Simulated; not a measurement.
# TlBi: LDA, GGA and meta-GGA on one cell, part 2 of 2

Aim: hold the geometry of TlBi and change the functional (LDA, PBEsol, r²SCAN), with LAPW and PAW, to see how pressure and electronic structure move. Some runs scale the volume too.

Several functionals; a cell built from a prototype (rocksalt type), not taken from measurement. Earlier steps stand in the parts before.

## (6) PBEsol, LAPW

The input, input.yaml:

```yaml
crystal:
  lattice:
    - [0.0, 3.2230284881, 3.2230284881]
    - [3.2230284881, 0.0, 3.2230284881]
    - [3.2230284881, 3.2230284881, 0.0]
  atoms:
    - { symbol: Tl, position: [0.0, 0.0, 0.0] }
    - { symbol: Bi, position: [0.5, 0.5, 0.5] }
kpoints:
  mp_grid: { grid: [9, 9, 9] }
  band_path:
    path:
      - [0.0, 0.0, 0.0]
      - [0.5, 0.0, 0.5]
      - [0.625, 0.25, 0.625]
      - [0.375, 0.375, 0.75]
      - [0.0, 0.0, 0.0]
      - [0.5, 0.5, 0.5]
      - [0.5, 0.25, 0.75]
      - [0.5, 0.0, 0.5]
    npoints: 5
scf:
  occupations: { method: fermi_dirac, width: 0.05 }
hamiltonian:
  xc: pbesol
  pseudopotentials: { kind: all_electron, lapw: { basis_error: 0.0005 } }
output:
  forces: true
  stress: true
  eigenvalues: true
```

Run with:

```bash
> dft run input.yaml --threads 1 --pin off --max-ram 2048MiB --backend cpu --events-out ev --progress --plain --runs-dir out
```

The program printed (excerpt; [...] marks lines left out):

```text
LAPW: plane waves up to 7.334 Å⁻¹, error target 5.0e-4 eV per atom; small_component_spin mean_spin; Tl in spheres of 1.616 Å, 35 of its electrons in bands, Dirac shells []; Bi in spheres of 1.607 Å, 37 of its electrons in bands, Dirac shells []
[...]
Pseudopotentials: kind: all_electron
Pseudopotential: Tl, LAPW, valence charge 35, Koelling and Harmon's equation, gaussian nucleus
Pseudopotential: Bi, LAPW, valence charge 37, Koelling and Harmon's equation, gaussian nucleus
Functional definition: PBEsol
[...]
Crystal: 2 atoms, lattice volume = 66.961 Å³
Basis set: ecut = 204.91580775257927 eV, 459 PW (Γ), exchange–correlation at level 2
Bands: 44, of which v1, the nominal top of the filled ones, is band 36 counted from 1 (35 counted from 0)
Symmetry: 48 space group operations
Space group: Fm-3m (ITA 225), of the structure as read, at distance tolerance 4.1e-5 Å
k-points: 35 of 729
[...]
SCF iter   1: F=—  HF=-1136178.926355 eV  |F-HF|=—  |Δ(HF+E_count)|=         —  Δρ=6.13e-3  dr2=1.65e-2  ethr=2.28e-5  ⟨swp⟩=3.1  Hψ=9867  notcnv=0
[...]
SCF iter   7: F=-1136178.888349 eV  HF=-1136178.888348 eV  |F-HF|=9.08e-9  |Δ(HF+E_count)|=   7.18e-7  Δρ=5.70e-6  dr2=3.02e-8  ethr=3.76e-10  ⟨swp⟩=2.5  Hψ=4549  notcnv=0
[...]
NSCF: frozen V_eff on 36 k-points
SCF converged after 7 iterations
Free energy (F): -1136178.888349 eV
[...]
E sigma→0 (E₀):  -1136178.883218 eV
Entropy (-TS):   -0.010260 eV (-5.130 meV/atom)
Fermi energy:    13.069481 eV
[...]
--- Forces (eV/Å), atoms counted from 1 ---
  atom   1  Tl     0.00000000    -0.00000000    -0.00000000
  atom   2  Bi     0.00000000    -0.00000000     0.00000000
[...]
--- Stress (GPa, compression-positive) ---
       -2.579079      -0.000000       0.000000
       -0.000000      -2.579079      -0.000000
        0.000000      -0.000000      -2.579079
  P = ⅓ Tr σ = -2.5791 GPa (-25.791 kbar)
--- Band table (eV; the first three rows and the last of 35) ---
[...]
```

It took 41 s on 1 thread of Arm Neoverse N1, shared host; peak memory 0.39 GiB.

Read from it: pressure -2.58 GPa; no gap.

## (7) PBEsol, PAW

Changes to input.yaml since step 6:

```diff
@@ -25,3 +25,3 @@
   xc: pbesol
-  pseudopotentials: { kind: all_electron, lapw: { basis_error: 0.0005 } }
+  pseudopotentials: { kind: paw }
 output:
@@ -30 +30,6 @@
   eigenvalues: true
+  efg: { contact_densities: true }
+  write_density: true
+  write_potential: true
+  elf: true
+  volumetric_format: npy
```

Run with:

```bash
> dft run input.yaml --threads 1 --pin off --max-ram 2048MiB --backend cpu --events-out ev --progress --plain --runs-dir out
```

The program printed (excerpt; [...] marks lines left out):

```text
Tl, Bi: output.efg is read without spin–orbit coupling, which moves field gradients at and beside such atoms by some per cent and up to a factor of two; PAW files take it under magnetization.noncollinear and magnetization.spin_orbit
[...]
[... 4 set-up lines as earlier in the session ...]
[...]
Crystal: 2 atoms, lattice volume = 66.961 Å³
Basis set: ecut = 420 eV, 1363 PW (Γ), exchange–correlation on 64×64×64 points (8 copies of the dense FFT grid, shifted against one another)
Bands: 18, of which v1, the nominal top of the filled ones, is band 14 counted from 1 (13 counted from 0)
[... 2 set-up lines as earlier in the session ...]
k-points: 35 of 729
[...]
  atom   1  Tl    -0.00000000     0.00000000     0.00000000
  atom   2  Bi     0.00000000    -0.00000000     0.00000000
[...]
--- Stress (GPa, compression-positive) ---
       -2.589633       0.000000      -0.000000
        0.000000      -2.589633       0.000000
        0.000000       0.000000      -2.589633
  P = ⅓ Tr σ = -2.5896 GPa (-25.896 kbar)
--- PAW observables at the nuclei: V_zz in 10²¹ V/m², potentials from the cell's mean, atoms counted from 1 ---
  atom   1  Tl V_zz =    +0.000000   η = 0.0000   by run symmetry: forbidden
            electrostatic potential = -17133.428196 V   contact ρ = 15264427.491904 e/Å³
  atom   2  Bi V_zz =    -0.000000   η = 0.0000   by run symmetry: forbidden
            electrostatic potential = -17830.642528 V   contact ρ = 17883871.914871 e/Å³
--- Band table (eV; the first three rows and the last of 35) ---
  k-point 0: bands = ["-13.5904", "-13.5904", "-13.5726", "-13.5726", "-13.5726", "-2.8102", "-2.2414", "-2.2414", "-2.2143", "-2.2143", "-2.2143", "5.4685", "8.9917", "8.9917", "8.9917", "14.5230", "14.5230", "14.5230"]
[...]
```

It took 11 s on 1 thread of Arm Neoverse N1, shared host; peak memory 0.42 GiB.

This run gives: pressure -2.59 GPa; no gap.

## (8) r²SCAN, LAPW

Changes to input.yaml since step 7:

```diff
@@ -24,4 +24,4 @@
 hamiltonian:
-  xc: pbesol
-  pseudopotentials: { kind: paw }
+  xc: r2scan
+  pseudopotentials: { kind: all_electron, lapw: { basis_error: 0.0005 } }
 output:
@@ -30,6 +30 @@
   eigenvalues: true
-  efg: { contact_densities: true }
-  write_density: true
-  write_potential: true
-  elf: true
-  volumetric_format: npy
```

Run with:

```bash
> dft run input.yaml --threads 1 --pin off --max-ram 2048MiB --backend cpu --events-out ev --progress --plain --runs-dir out
```

The program printed (excerpt; [...] marks lines left out):

```text
LAPW: plane waves up to 7.333 Å⁻¹, error target 5.0e-4 eV per atom; small_component_spin mean_spin; Tl in spheres of 1.616 Å, 35 of its electrons in bands, Dirac shells []; Bi in spheres of 1.607 Å, 37 of its electrons in bands, Dirac shells []
[...]
[... 3 set-up lines as earlier in the session ...]
Functional definition: r2SCAN
[...]
Crystal: 2 atoms, lattice volume = 66.961 Å³
Basis set: ecut = 204.85941118602653 eV, 459 PW (Γ), exchange–correlation at level 3
Bands: 44, of which v1, the nominal top of the filled ones, is band 36 counted from 1 (35 counted from 0)
[... 2 set-up lines as earlier in the session ...]
k-points: 35 of 729
[...]
the basis was enlarged: its passes take 443.7 KiB over the memory plan, 1 of 1 planned eigensolver slots
[...]
SCF iter   8: F=-1136617.377380 eV  HF=-1136617.377380 eV  |F-HF|=1.86e-9  |Δ(HF+E_count)|=   1.67e-7  Δρ=1.75e-6  dr2=3.98e-9  dr2_τ=1.41e-8  ethr=8.31e-11  ⟨swp⟩=3.0  Hψ=4841  notcnv=0
[...]
NSCF: frozen V_eff on 36 k-points
SCF converged after 8 iterations
Free energy (F): -1136617.377380 eV
[...]
E sigma→0 (E₀):  -1136617.372184 eV
Entropy (-TS):   -0.010392 eV (-5.196 meV/atom)
Fermi energy:    13.122868 eV
[...]
--- Forces (eV/Å), atoms counted from 1 ---
  atom   1  Tl     0.00000000     0.00000000     0.00000000
  atom   2  Bi    -0.00000000     0.00000000     0.00000000
[...]
--- Stress (GPa, compression-positive) ---
       -1.292076       0.000000       0.000000
        0.000000      -1.292076       0.000000
        0.000000       0.000000      -1.292076
  P = ⅓ Tr σ = -1.2921 GPa (-12.921 kbar)
--- Band table (eV; the first three rows and the last of 35) ---
[...]
```

Wall time 53 s (1 thread of Arm Neoverse N1, shared host); peak memory 0.5 GiB.

Result: pressure -1.29 GPa; no gap.

## (9) r²SCAN, PAW

Changes to input.yaml since step 8:

```diff
@@ -25,3 +25,3 @@
   xc: r2scan
-  pseudopotentials: { kind: all_electron, lapw: { basis_error: 0.0005 } }
+  pseudopotentials: { kind: paw }
 output:
@@ -30 +30,2 @@
   eigenvalues: true
+  efg: { contact_densities: true }
```

Run with:

```bash
> dft run input.yaml --threads 1 --pin off --max-ram 2048MiB --backend cpu --events-out ev --progress --plain --runs-dir out
```

The program printed (excerpt; [...] marks lines left out):

```text
Tl, Bi: output.efg is read without spin–orbit coupling, which moves field gradients at and beside such atoms by some per cent and up to a factor of two; PAW files take it under magnetization.noncollinear and magnetization.spin_orbit
[...]
[... 1 set-up line as earlier in the session ...]
Pseudopotential: Tl, paw, valence charge 13, recommended cutoff 500 eV (meta_gga)
Pseudopotential: Bi, paw, valence charge 15, recommended cutoff 500 eV (meta_gga)
[... 1 set-up line as earlier in the session ...]
[...]
Crystal: 2 atoms, lattice volume = 66.961 Å³
Basis set: ecut = 500 eV, 1687 PW (Γ), exchange–correlation on 144×144×144 points (64 copies of the dense FFT grid, shifted against one another)
Bands: 18, of which v1, the nominal top of the filled ones, is band 14 counted from 1 (13 counted from 0)
[... 2 set-up lines as earlier in the session ...]
[...]
  atom   1  Tl    -0.00000000     0.00000000    -0.00000000
  atom   2  Bi     0.00000000    -0.00000000    -0.00000000
[...]
--- Stress (GPa, compression-positive) ---
       -1.302959       0.000000      -0.000000
       -0.000000      -1.302959      -0.000000
        0.000000       0.000000      -1.302959
  P = ⅓ Tr σ = -1.3030 GPa (-13.030 kbar)
--- PAW observables at the nuclei: V_zz in 10²¹ V/m², potentials from the cell's mean, atoms counted from 1 ---
  atom   1  Tl V_zz =    +0.000000   η = 0.0000   by run symmetry: forbidden
            electrostatic potential = -17134.286832 V   contact ρ = 15276999.785589 e/Å³
  atom   2  Bi V_zz =    -0.000000   η = 0.0000   by run symmetry: forbidden
            electrostatic potential = -17830.893203 V   contact ρ = 17898702.631227 e/Å³
--- Band table (eV; the first three rows and the last of 35) ---
  k-point 0: bands = ["-14.3213", "-14.3213", "-14.3017", "-14.3017", "-14.3017", "-3.2149", "-2.7750", "-2.7750", "-2.7505", "-2.7505", "-2.7505", "5.5892", "8.9665", "8.9665", "8.9665", "14.8885", "14.8885", "14.8885"]
[...]
```

Wall time 22 s (1 thread of Arm Neoverse N1, shared host); peak memory 0.6 GiB.

Result: pressure -1.30 GPa; no gap.

## (10) Comparison

```
                     run  pressure (GPa)  SCF cycles, all passes
               LDA, LAPW           -3.92                       7
                LDA, PAW           -3.94                       6
LDA, LAPW, volume × 1.04           -4.91                       7
 LDA, PAW, volume × 1.04           -4.92                       6
            PBEsol, LAPW           -2.58                       7
             PBEsol, PAW           -2.59                       7
            r²SCAN, LAPW           -1.29                       8
             r²SCAN, PAW           -1.30                       7
```

## (11) Results

What follows sums up all 2 parts.

| quantity | value |
| --- | --- |
| pressure, LDA (LAPW) | -3.92 GPa |
| pressure, PBEsol (LAPW) | -2.58 GPa |
| pressure, r²SCAN (LAPW) | -1.29 GPa |
| pressure, LDA, LAPW, volume × 1.04 | -4.91 GPa |

What this shows: At the same cell the pressure rises in the order LDA (-3.9 GPa) < PBEsol (-2.6 GPa) < r²SCAN (-1.3 GPa) (LAPW): the lower it is, the smaller the cell that the functional wants. Over the pairs set side by side here (LDA, LDA, PBEsol, r²SCAN), PAW stays within 0.01 GPa of LAPW. Spin-orbit coupling is left out, though the cell holds Bi; in elements this heavy it can shift bands and gaps by tenths of an eV.
